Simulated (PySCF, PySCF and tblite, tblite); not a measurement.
**C6H12S: a path driven as ring inversion, and NMR exchange**

Aim: the barrier and rate of ring inversion in C6H12S (`C1CCCSCC1`), and what it does to NMR lines.

Programs: PySCF 2.14.0 with density-fitted response routines of our own, and tblite 0.8.0. All values are computed, except where a source is named. Atoms count from 0 throughout.

## 1. The molecule as given

19 atoms, charge 0, multiplicity 1; geometry from: force field or distance geometry start.

Bonds of the start (Å): C0–C1 1.52, C0–C6 1.54, C0–H7 1.09, C0–H8 1.10, C1–C2 1.54, C1–H10 1.09, C1–H9 1.10, C2–C3 1.54, C2–H11 1.09, C2–H12 1.08, C3–H13 1.09, C3–H14 1.10, C3–S4 1.82, C5–C6 1.52, C5–H15 1.10, C5–H16 1.09, C6–H17 1.10, C6–H18 1.09, S4–C5 1.82.

## 2. GFN2-xTB relaxation, start minimum

What the job is given:

```
{"job": {"xc": "GFN2-xTB", "basis": "xTB", "kind": "relax"}, "charge": 0, "multiplicity": 1}
C     -0.565300    -1.325200     0.244500
C      0.723700    -1.026000    -0.506800
C      1.685000    -0.106100     0.272000
C      1.297900     1.382200     0.279000
S     -0.286900     1.741700     1.106800
C     -1.413700     1.118300    -0.183500
C     -1.726800    -0.363600    -0.064900
H     -0.903200    -2.327400    -0.020900
H     -0.389200    -1.358600     1.328200
H      1.250000    -1.987100    -0.620400
H      0.533200    -0.651500    -1.508200
H      1.802400    -0.470700     1.297100
H      2.660000    -0.177500    -0.191200
H      1.292400     1.783000    -0.731200
H      2.068600     1.933000     0.837500
H     -2.346300     1.686800    -0.096300
H     -0.993000     1.347500    -1.166100
H     -2.496400    -0.512400     0.711500
H     -2.202100    -0.677300    -0.994500
```

Launch:

```
OMP_NUM_THREADS=1 python ens_run.py task.json out
```

The driver reads the study from task.json and runs its stages one after another.

Output:

```text
step      E/eV     max force
  0    -604.46509    0.908
  1    -604.49539    0.261
  2    -604.50676    0.236
  3    -604.51987    0.171
  4    -604.52269    0.117
  5    -604.52457    0.112
  6    -604.52617    0.109
  7    -604.52809    0.112
  8    -604.52974    0.088
  9    -604.53121    0.084
 10    -604.53255    0.079
 11    -604.53391    0.100
 12    -604.53517    0.086
 13    -604.53625    0.074
 14    -604.53719    0.071
 15    -604.53793    0.066
 16    -604.53843    0.068
 17    -604.53881    0.051
 18    -604.53924    0.052
 19    -604.53979    0.059
 20    -604.54035    0.057
 21    -604.54081    0.059
 22    -604.54121    0.050
 23    -604.54168    0.050
 24    -604.54223    0.058
 25    -604.54270    0.043
 26    -604.54304    0.035
 27    -604.54334    0.040
 28    -604.54368    0.049
 29    -604.54406    0.051
 30    -604.54439    0.049
 31    -604.54465    0.038
 32    -604.54491    0.042
 33    -604.54520    0.041
 34    -604.54550    0.041
 35    -604.54577    0.043
 36    -604.54601    0.043
 37    -604.54619    0.028
 38    -604.54630    0.021
 39    -604.54636    0.017
 40    -604.54641    0.024
 41    -604.54648    0.024
 42    -604.54654    0.020
 43    -604.54659    0.015
 44    -604.54663    0.016
 45    -604.54666    0.016
 46    -604.54670    0.017
 47    -604.54675    0.017
 48    -604.54680    0.015
 49    -604.54683    0.014
 50    -604.54687    0.013
 51    -604.54689    0.012
 52    -604.54691    0.008
 53    -604.54692    0.007
 54    -604.54694    0.008
 55    -604.54696    0.012
 56    -604.54698    0.010
 57    -604.54699    0.008
 58    -604.54700    0.008
 59    -604.54700    0.007
 60    -604.54701    0.010
 61    -604.54702    0.010
 62    -604.54703    0.008
 63    -604.54704    0.006
 64    -604.54705    0.007
 65    -604.54706    0.008
 66    -604.54706    0.008
 67    -604.54707    0.006
 68    -604.54708    0.004
 69    -604.54708    0.004
 70    -604.54708    0.004
 71    -604.54708    0.005
 72    -604.54709    0.004
 73    -604.54709    0.003
 74    -604.54709    0.004
 75    -604.54709    0.005
 76    -604.54710    0.005
 77    -604.54710    0.004
 78    -604.54710    0.005
 79    -604.54711    0.006
 80    -604.54711    0.005
 81    -604.54712    0.004
 82    -604.54712    0.002
```

Gain 0.082 eV; displacement 0.09 Å root mean square.

## 3. Relaxed scan, ring torsion 2 driven

What the job is given:

```
{"job": {"xc": "GFN2-xTB", "basis": "xTB", "coordinate": [["t", [1, 2, 3, 4], 1.0]], "kind": "drive"}, "charge": 0, "multiplicity": 1}
C     -0.573493    -1.282884     0.285429
C      0.722306    -1.036030    -0.497468
C      1.707510    -0.124665     0.237878
C      1.301699     1.339906     0.292358
S     -0.281747     1.655544     1.137508
C     -1.420315     1.098052    -0.170496
C     -1.748138    -0.390770    -0.119191
H     -0.888317    -2.319869     0.150092
H     -0.376224    -1.141355     1.349556
H      1.222670    -1.993487    -0.658421
H      0.495359    -0.621829    -1.482177
H      1.839630    -0.495000     1.256873
H      2.679362    -0.175815    -0.262370
H      1.220332     1.765759    -0.709223
H      2.038541     1.911262     0.856991
H     -2.326488     1.691060    -0.049478
H     -0.953159     1.372690    -1.116022
H     -2.555719    -0.555660     0.596972
H     -2.113612    -0.687658    -1.106273
```

Output:

```text
point  coordinate     E/eV
  0     47.700     -604.51055
  1     34.600     -604.42264
  2     21.200     -604.31426
  3      7.500     -604.21797
  4     -6.400     -604.16312
  5    -20.400     -604.16367
  6    -34.200     -604.21203
  7    -48.000     -604.36746
  8    -60.700     -604.42876
```

The highest point is number 4, 8.0 kcal/mol above the first.

## 4. Relaxed scan, ring torsion 4 driven

What the job is given:

```
{"job": {"xc": "GFN2-xTB", "basis": "xTB", "coordinate": [["t", [3, 4, 5, 6], 1.0]], "kind": "drive"}, "charge": 0, "multiplicity": 1}
C     -0.629478    -1.165323     0.475029
C      0.771432    -1.249207    -0.129263
C      1.421993     0.102565    -0.428583
C      1.338597     1.104018     0.709327
S     -0.343307     1.760984     1.078694
C     -1.328335     1.177557    -0.336203
C     -1.624408    -0.326966    -0.326736
H     -1.024684    -2.180598     0.557869
H     -0.568592    -0.758126     1.485440
H      1.405433    -1.800577     0.569733
H      0.732641    -1.821974    -1.059308
H      2.483757    -0.064057    -0.634928
H      0.993055     0.532287    -1.334362
H      1.955958     1.975284     0.485082
H      1.686563     0.658904     1.641742
H     -2.251489     1.751806    -0.260437
H     -0.815461     1.494749    -1.242552
H     -2.612546    -0.484629     0.110330
H     -1.657544    -0.682908    -1.359205
```

Output:

```text
point  coordinate     E/eV
  0     59.800     -604.40532
  1     46.600     -604.33673
  2     32.900     -604.28990
  3     19.200     -604.26071
  4      5.500     -604.26803
  5     -8.300     -604.31038
  6    -21.700     -604.37276
  7    -35.100     -604.43909
  8    -48.100     -604.48375
  9    -60.900     -604.47909
 10    -73.200     -604.39744
 11    -85.700     -604.22078
```

The highest point is number 11, 4.3 kcal/mol above the first.

## 5. Relaxed scan, ring torsion 6 driven

What the job is given:

```
{"job": {"xc": "GFN2-xTB", "basis": "xTB", "coordinate": [["t", [5, 6, 0, 1], 1.0]], "kind": "drive"}, "charge": 0, "multiplicity": 1}
C     -0.669416    -1.133828     0.374909
C      0.803572    -1.333276     0.002887
C      1.572367    -0.068493    -0.390442
C      1.272202     1.152860     0.471253
S      0.000957     2.223008    -0.279229
C     -1.510485     1.241680    -0.017373
C     -1.454986    -0.188087    -0.539532
H     -1.143223    -2.117997     0.361373
H     -0.742702    -0.767553     1.401584
H      1.300230    -1.802096     0.856200
H      0.868039    -2.033494    -0.833221
H      2.640460    -0.293073    -0.333884
H      1.357205     0.189577    -1.429340
H      2.145232     1.801286     0.540123
H      0.954217     0.888117     1.478366
H     -1.734792     1.255740     1.050897
H     -2.277850     1.811297    -0.541955
H     -2.487446    -0.541752    -0.607457
H     -1.040167    -0.198697    -1.548128
```

Output:

```text
point  coordinate     E/eV
  0    -82.400     -604.45446
  1    -68.400     -604.42792
  2    -55.000     -604.46770
  3    -42.200     -604.48937
  4    -29.300     -604.47631
  5    -16.100     -604.44988
  6     -2.600     -604.43748
  7     10.800     -604.44974
  8     24.200     -604.48512
  9     37.300     -604.52608
 10     50.200     -604.54627
```

The highest point is number 1, 0.6 kcal/mol above the first.

## 6. Nudged elastic band, leg 1

What the job is given:

```
{"job": {"xc": "GFN2-xTB", "basis": "xTB", "kind": "neb"}, "charge": 0, "multiplicity": 1}
C     -0.573493    -1.282884     0.285429
C      0.722306    -1.036030    -0.497468
C      1.707510    -0.124665     0.237878
C      1.301699     1.339906     0.292358
S     -0.281747     1.655544     1.137508
C     -1.420315     1.098052    -0.170496
C     -1.748138    -0.390770    -0.119191
H     -0.888317    -2.319869     0.150092
H     -0.376224    -1.141355     1.349556
H      1.222670    -1.993487    -0.658421
H      0.495359    -0.621829    -1.482177
H      1.839630    -0.495000     1.256873
H      2.679362    -0.175815    -0.262370
H      1.220332     1.765759    -0.709223
H      2.038541     1.911262     0.856991
H     -2.326488     1.691060    -0.049478
H     -0.953159     1.372690    -1.116022
H     -2.555719    -0.555660     0.596972
H     -2.113612    -0.687658    -1.106273
```

Output:

```text
image   E - E0 / eV
  0       0.0000
  1       0.1490
  2       0.3862
  3       0.3125
  4       0.1527
  5       0.1242
  6       0.1113
```

The highest point is number 2, 8.9 kcal/mol above the first.

## 7. Saddle search, leg 1

What the job is given:

```
{"job": {"xc": "GFN2-xTB", "basis": "xTB", "kind": "saddle"}, "charge": 0, "multiplicity": 1}
C     -0.578722    -1.201290     0.445710
C      0.635521    -1.085155    -0.476488
C      1.673983    -0.011051    -0.095695
C      1.279759     1.285867     0.640584
S     -0.463316     1.768563     0.960979
C     -1.366974     1.025329    -0.430363
C     -1.766387    -0.403856    -0.093335
H     -0.874986    -2.247238     0.541788
H     -0.320706    -0.841577     1.442305
H      1.168959    -2.037823    -0.491064
H      0.283080    -0.914635    -1.496191
H      2.426316    -0.491385     0.533441
H      2.180569     0.277332    -1.020142
H      1.718604     2.138019     0.120130
H      1.689190     1.271684     1.651246
H     -2.242176     1.653188    -0.594342
H     -0.722588     1.085482    -1.304780
H     -2.557875    -0.386399     0.658067
H     -2.162251    -0.885056    -0.991851
```

Output:

```text
step      E/eV     max force
  0    -604.16094   0.0262
  1    -604.15718   0.0530
  2    -604.15856   0.0216
  3    -604.15732   0.0243
  4    -604.15737   0.0014
lowest wavenumbers (cm-1): -211.9 93.0 234.9 256.5 292.6 340.3
```

Point group C1; 1 imaginary mode, 212i cm⁻¹, carried by C3, C2, H12, H11. Steps downhill from it reached both ends.

## 8. Nudged elastic band, leg 2

What the job is given:

```
{"job": {"xc": "GFN2-xTB", "basis": "xTB", "kind": "neb"}, "charge": 0, "multiplicity": 1}
C     -0.629478    -1.165323     0.475029
C      0.771432    -1.249207    -0.129263
C      1.421993     0.102565    -0.428583
C      1.338597     1.104018     0.709327
S     -0.343307     1.760984     1.078694
C     -1.328335     1.177557    -0.336203
C     -1.624408    -0.326966    -0.326736
H     -1.024684    -2.180598     0.557869
H     -0.568592    -0.758126     1.485440
H      1.405433    -1.800577     0.569733
H      0.732641    -1.821974    -1.059308
H      2.483757    -0.064057    -0.634928
H      0.993055     0.532287    -1.334362
H      1.955958     1.975284     0.485082
H      1.686563     0.658904     1.641742
H     -2.251489     1.751806    -0.260437
H     -0.815461     1.494749    -1.242552
H     -2.612546    -0.484629     0.110330
H     -1.657544    -0.682908    -1.359205
```

Output:

```text
image   E - E0 / eV
  0       0.0000
  1       0.0299
  2       0.0969
  3       0.1743
  4       0.1137
  5      -0.0043
  6      -0.0543
```

The highest point is number 3, 4.0 kcal/mol above the first.

## 9. Saddle search, leg 2

What the job is given:

```
{"job": {"xc": "GFN2-xTB", "basis": "xTB", "kind": "saddle"}, "charge": 0, "multiplicity": 1}
C     -0.633279    -1.091889     0.487281
C      0.791502    -1.304627    -0.027233
C      1.467711    -0.004842    -0.459784
C      1.406028     1.053810     0.623732
S     -0.129853     2.065072     0.684798
C     -1.520325     1.225238    -0.195846
C     -1.468628    -0.270966    -0.495898
H     -1.094784    -2.068521     0.641334
H     -0.612726    -0.586224     1.453260
H      1.386422    -1.771646     0.761157
H      0.771119    -1.991945    -0.876011
H      2.518529    -0.212298    -0.678771
H      1.018287     0.384789    -1.374620
H      2.187716     1.799867     0.482769
H      1.528705     0.603159     1.609876
H     -2.357208     1.439898     0.471484
H     -1.667759     1.789682    -1.116975
H     -2.502437    -0.625845    -0.484121
H     -1.089020    -0.432713    -1.506431
```

Output:

```text
step      E/eV     max force
  0    -604.26143   0.0422
  1    -604.26090   0.0212
  2    -604.26093   0.0014
lowest wavenumbers (cm-1): -145.9 127.4 227.6 276.8 305.1 364.1
```

Point group C1; 1 imaginary mode, 146i cm⁻¹, carried by S4, C5, H16, H15. Steps downhill from it reached both ends.

## 10. Nudged elastic band, leg 3

What the job is given:

```
{"job": {"xc": "GFN2-xTB", "basis": "xTB", "kind": "neb"}, "charge": 0, "multiplicity": 1}
C     -0.668444    -1.134117     0.377052
C      0.803174    -1.337120     0.002065
C      1.574641    -0.073253    -0.389657
C      1.272838     1.149282     0.469888
S      0.004082     2.219505    -0.284730
C     -1.508605     1.240926    -0.020002
C     -1.453643    -0.189880    -0.539244
H     -1.143953    -2.117507     0.367716
H     -0.738597    -0.764606     1.402795
H      1.299897    -1.809031     0.853593
H      0.864105    -2.035984    -0.835489
H      2.642380    -0.298461    -0.329138
H      1.363302     0.184484    -1.429369
H      2.146243     1.797025     0.540940
H      0.951726     0.885668     1.476267
H     -1.732234     1.257854     1.048373
H     -2.276014     1.809639    -0.545441
H     -2.486022    -0.543537    -0.607347
H     -1.037903    -0.202557    -1.547474
```

Output:

```text
image   E - E0 / eV
  0       0.0000
  1       0.0064
  2       0.0206
  3       0.0229
  4       0.0592
  5       0.0462
  6      -0.0000
```

The highest point is number 4, 1.4 kcal/mol above the first.

## 11. Saddle search, leg 3

What the job is given:

```
{"job": {"xc": "GFN2-xTB", "basis": "xTB", "kind": "saddle"}, "charge": 0, "multiplicity": 1}
C     -0.753511    -1.255505     0.202071
C      0.790801    -1.278914     0.204063
C      1.530063    -0.087840    -0.406124
C      1.340151     1.226172     0.343220
S     -0.002526     2.248648    -0.332565
C     -1.428923     1.213751     0.110947
C     -1.454645    -0.144576    -0.581415
H     -1.101471    -2.206689    -0.205864
H     -1.114474    -1.208431     1.232807
H      1.137154    -1.394741     1.233776
H      1.122997    -2.165675    -0.340523
H      2.595347    -0.335587    -0.395619
H      1.244168     0.047341    -1.450164
H      2.224170     1.856482     0.248020
H      1.138021     1.061815     1.401871
H     -1.434812     1.104421     1.196700
H     -2.289277     1.813567    -0.184821
H     -2.502413    -0.439287    -0.689648
H     -1.040819    -0.054953    -1.586732
```

Output:

```text
step      E/eV     max force
  0    -604.43086   0.0213
  1    -604.42706   0.0643
  2    -604.42927   0.0206
  3    -604.42735   0.0323
  4    -604.42646   0.0352
  5    -604.42650   0.0193
  6    -604.42651   0.0010
lowest wavenumbers (cm-1): -111.4 168.3 257.1 257.2 294.2 348.4
```

Point group Cs; 1 imaginary mode, 111i cm⁻¹, carried by C0, C1, H8, H9. Steps downhill from it reached both ends.

## 12. Shieldings, start: PBE0/pcSseg-1

What the job is given:

```
{"job": {"kind": "nmr", "xc": "PBE0", "basis": "pcSseg-1", "pop": false}, "charge": 0, "multiplicity": 1}
C     -0.573493    -1.282884     0.285429
C      0.722306    -1.036030    -0.497468
C      1.707510    -0.124665     0.237878
C      1.301699     1.339906     0.292358
S     -0.281747     1.655544     1.137508
C     -1.420315     1.098052    -0.170496
C     -1.748138    -0.390770    -0.119191
H     -0.888317    -2.319869     0.150092
H     -0.376224    -1.141355     1.349556
H      1.222670    -1.993487    -0.658421
H      0.495359    -0.621829    -1.482177
H      1.839630    -0.495000     1.256873
H      2.679362    -0.175815    -0.262370
H      1.220332     1.765759    -0.709223
H      2.038541     1.911262     0.856991
H     -2.326488     1.691060    -0.049478
H     -0.953159     1.372690    -1.116022
H     -2.555719    -0.555660     0.596972
H     -2.113612    -0.687658    -1.106273
```

Output:

```text
coarse grid: 15584 points
cycle   1  E = -633.4926685305  dE =  6.971e-01  |g| = 3.662e-01  |ddm| = 3.830e+00
cycle   2  E = -633.4879861143  dE =  4.682e-03  |g| = 4.110e-01  |ddm| = 7.875e-01
cycle   3  E = -633.5315153458  dE = -4.353e-02  |g| = 5.034e-02  |ddm| = 4.251e-01
cycle   4  E = -633.5320848531  dE = -5.695e-04  |g| = 1.681e-02  |ddm| = 9.754e-02
cycle   5  E = -633.5321473157  dE = -6.246e-05  |g| = 6.013e-03  |ddm| = 2.811e-02
cycle   6  E = -633.5321554512  dE = -8.136e-06  |g| = 1.187e-03  |ddm| = 7.184e-03
final grid: 143464 points
cycle   7  E = -633.5800598834  dE = -6.889e-05  |g| = 9.835e-03  |ddm| = 4.302e-02
cycle   8  E = -633.5800443845  dE =  1.550e-05  |g| = 1.259e-02  |ddm| = 1.988e-02
cycle   9  E = -633.5800844613  dE = -4.008e-05  |g| = 9.322e-04  |ddm| = 1.246e-02
cycle  10  E = -633.5800846780  dE = -2.166e-07  |g| = 1.786e-04  |ddm| = 1.558e-03
cycle  11  E = -633.5800846841  dE = -6.106e-09  |g| = 9.140e-05  |ddm| = 2.499e-04
cycle  12  E = -633.5800846861  dE = -2.075e-09  |g| = 8.546e-06  |ddm| = 9.734e-05
cycle  13  E = -633.5800846862  dE = -1.910e-11  |g| = 3.044e-06  |ddm| = 1.417e-05
converged SCF energy = -633.5800846862

GIAO shielding tensors (ppm)
atom      isotropic    diamagn.    paramagn.     s11        s22        s33       span
  0 C      157.538     246.281     -88.743    147.051    152.175    173.388     26.337
  1 C      157.726     246.410     -88.685    147.833    159.748    165.596     17.762
  2 C      149.365     246.111     -96.746    144.983    148.430    154.682      9.700
  3 C      141.249     248.201    -106.952    129.130    137.999    156.618     27.488
  4 S      531.488    1055.573    -524.086    423.694    464.424    706.346    282.652
  5 C      145.414     249.204    -103.791    124.391    139.307    172.544     48.153
  6 C      154.667     245.549     -90.882    141.159    158.953    163.890     22.731
  7 H       29.937      29.881       0.056     24.068     28.578     37.164     13.096
  8 H       29.405      30.248      -0.844     26.655     28.420     33.139      6.485
  9 H       29.824      30.118      -0.295     23.608     28.671     37.192     13.584
 10 H       30.756      31.306      -0.550     27.986     29.081     35.202      7.217
 11 H       30.251      30.015       0.236     26.379     28.391     35.984      9.605
 12 H       29.701      29.274       0.427     24.242     28.024     36.837     12.595
 13 H       29.604      30.203      -0.598     24.113     28.701     35.999     11.885
 14 H       28.838      29.209      -0.371     22.804     27.583     36.129     13.325
 15 H       28.627      29.393      -0.766     22.149     27.731     36.000     13.851
 16 H       29.397      30.986      -1.589     25.035     28.359     34.797      9.762
 17 H       29.978      29.525       0.453     24.603     28.155     37.177     12.575
 18 H       30.062      29.799       0.263     25.121     28.054     37.012     11.891
```

It took 22 s on 1 thread of Arm Neoverse V2, shared host; peak memory 0.85 GiB.

Key values: HOMO -6.22 eV, LUMO 1.22 eV; dipole 1.79 D.

[end of part 1 of 2]
